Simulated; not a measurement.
# InSb2: the cost of one run

Method: DFT PBE, scalar-relativistic, plane waves, PAW.

1 further run of the same task is left out (set aside as unsound or not needed).

**1. The structure to begin with**

It takes space group P4/mmm (No. 123, tetragonal). The conventional cell has a = 4.414 Å, b = 4.414 Å, c = 4.999 Å, α = 90.00°, β = 90.00°, γ = 90.00°. In (site symmetry 4/mmm) has 8 Sb at 3.33 Å as nearest neighbours. Around Sb (site symmetry mmm) lie 4 Sb at 3.12 Å and 4 In at 3.33 Å.

As a file:

```xyz
3
Lattice="4.4137 0.0000 0.0000 0.0000 4.4137 0.0000 0.0000 0.0000 4.9986" Properties=species:S:1:pos:R:3 pbc="T T T"
In    0.0000    0.0000    0.0000
Sb    2.2068    0.0000    2.4993
Sb    0.0000    2.2068    2.4993
```

The cell was relaxed beforehand at this level, from a database cell with other species swapped in; it is a trial structure. At a tolerance of 0.05 Å it has space group P4/mmm (No. 123); it has 32.46 Å³/atom, an uncorrected energy of +0.13 eV/atom over the elements.

**2. Electronic structure at the relaxed geometry**

input.yaml

```yaml
crystal:
  lattice:
    - [4.4136745155, 0.0, 0.0]
    - [0.0, 4.4136745155, 0.0]
    - [0.0, 0.0, 4.9985851009]
  atoms:
    - { symbol: In, position: [0.0, 0.0, 0.0] }
    - { symbol: Sb, position: [0.5, 0.0, 0.5] }
    - { symbol: Sb, position: [0.0, 0.5, 0.5] }
basis:
  ecutwfc: 420
kpoints:
  mp_grid: { grid: [10, 10, 10] }
  band_path:
    path:
      - [[0.0, 0.0, 0.0], [0.0, 0.5, 0.0], [0.5, 0.5, 0.0], [0.0, 0.0, 0.0], [0.0, 0.0, 0.5], [0.0, 0.5, 0.5], [0.5, 0.5, 0.5], [0.0, 0.0, 0.5]]
      - [[0.0, 0.5, 0.0], [0.0, 0.5, 0.5]]
      - [[0.5, 0.5, 0.0], [0.5, 0.5, 0.5]]
    npoints: 14
hamiltonian:
  xc: pbe
scf:
  occupations: { method: gaussian, width: 0.1 }
  n_extra_bands: 7
output:
  forces: true
  stress: true
  eigenvalues: true
  populations: true
  dos: { projected: true, de: 0.02, nscf_kmesh: { grid: [12, 12, 12] } }
  bader: true
  write_density: true
  write_potential: true
  elf: true
  volumetric_format: npy
```

The run is started by

```sh
dft run input.yaml --threads 1 --pin off --max-ram 2560MiB --backend cpu --events-out ev --progress --plain --runs-dir out
```

Q: Estimate wall time and peak memory on 1 thread of Arm Neoverse V2, shared host.

About 50 s, with a peak of 0.61 GiB.
